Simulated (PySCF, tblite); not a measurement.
# CH₉FSeSi₃: geometry, infrared bands and NMR shifts

Aim: predict the infrared bands and NMR shifts of CH₉FSeSi₃ (`F[C@@H]([SiH3])[SiH2][Se][SiH3]`).

Programs: tblite 0.8.0 and PySCF 2.14.0, with density-fitted response routines of our own. Each step states its level of theory. These are calculated values for one molecule in the gas phase, unless marked as measured. Atoms are numbered from 0 throughout.

## (1) The starting structure

15 atoms, charge 0, multiplicity 1; geometry from: force field or distance geometry start.

Bonds of the start (Å): F0–C1 1.40, C1–Si2 1.85, C1–Si3 1.87, Si3–Se4 2.26, Se4–Si5 2.28, C1–H6 1.10, Si2–H7 1.47, Si2–H8 1.46, Si2–H9 1.48, Si3–H10 1.47, Si3–H11 1.49, Si5–H12 1.48, Si5–H13 1.48, Si5–H14 1.48.

## (2) Geometry optimisation with GFN2-xTB

The job: settings as JSON, then the geometry in Å.

```
{"job": {"kind": "relax", "xc": "GFN2-xTB", "basis": "xTB"}, "charge": 0, "multiplicity": 1}
F     -1.695600    -1.541300     1.231800
C     -1.614300    -1.133600    -0.102900
Si    -2.052400     0.645700    -0.330600
Si     0.130900    -1.348400    -0.745300
Se     0.976000     0.681500    -1.279000
Si     2.728800     1.274400     0.053500
H     -2.347700    -1.739900    -0.655700
H     -0.832600     1.445700    -0.182000
H     -2.985900     1.053000     0.719600
H     -2.639600     0.760900    -1.680900
H      0.085300    -2.270000    -1.895300
H      0.976100    -2.002900     0.286400
H      2.772400     0.366500     1.221400
H      3.974600     1.169000    -0.742900
H      2.519700     2.647400     0.574300
```

On the command line:

```sh
> OMP_NUM_THREADS=1 python probes_run.py task.json out
```

The driver reads the jobs from task.json and runs them one after another.

**Question.** This job is followed by: GFN2-xTB harmonic vibrations, gas phase; GIAO PBE0/pcSseg-1 NMR shielding, non-relativistic, gas phase. Predict these results of the whole session: strongest single infrared mode (GFN2-xTB); zero-point energy (GFN2-xTB); ¹³C shifts against TMS (PBE0/pcSseg-1); ¹H shifts against TMS (PBE0/pcSseg-1, means over atoms taken as alike); ¹⁹F shifts against CFCl3 (PBE0/pcSseg-1); ²⁹Si shifts against TMS (PBE0/pcSseg-1); ⁷⁷Se shifts against Me2Se (PBE0/pcSseg-1).

The runs gave:

| quantity | value |
| --- | --- |
| strongest single infrared mode (GFN2-xTB) | 749 cm⁻¹, 586 km/mol |
| zero-point energy (GFN2-xTB) | 53.1 kcal/mol |
| ¹³C shifts against TMS (PBE0/pcSseg-1) | 85.5 ppm |
| ¹H shifts against TMS (PBE0/pcSseg-1, means over atoms taken as alike) | 5.51, 5.42, 4.86, 4.67, 4.10 ppm |
| ¹⁹F shifts against CFCl3 (PBE0/pcSseg-1) | -292.4 ppm |
| ²⁹Si shifts against TMS (PBE0/pcSseg-1) | -28.7, -59.2, -76.8 ppm |
| ⁷⁷Se shifts against Me2Se (PBE0/pcSseg-1) | -675 ppm |

Relaxing lowered the energy by 0.966 eV in 176 steps; the close pair that moved most is C1–Si2, from 1.847 to 1.920 Å. All 39 modes are real, so the xTB geometry is a minimum. GFN2-xTB is a fitted tight-binding method: band positions and strengths are rough. Its intensities can rank the bands wrongly. H6 (hydrogen on an sp3 CH bonded to F and 2 Si) lies farthest downfield among hydrogen, at 5.51 ppm; its carbon carries F, hence the downfield position. At PBE0/pcSseg-1: The widest tensor belongs to Se4: span 234 ppm, with a paramagnetic part of -571 ppm. Spin-orbit coupling is left out, which matters for shieldings and couplings at and beside the heavy atoms.

Wall times with 15 atoms in the input: PBE0/pcSseg-1 NMR shielding in PySCF, 59 s, on one thread of Arm Neoverse N1. The hosts were shared with other jobs.
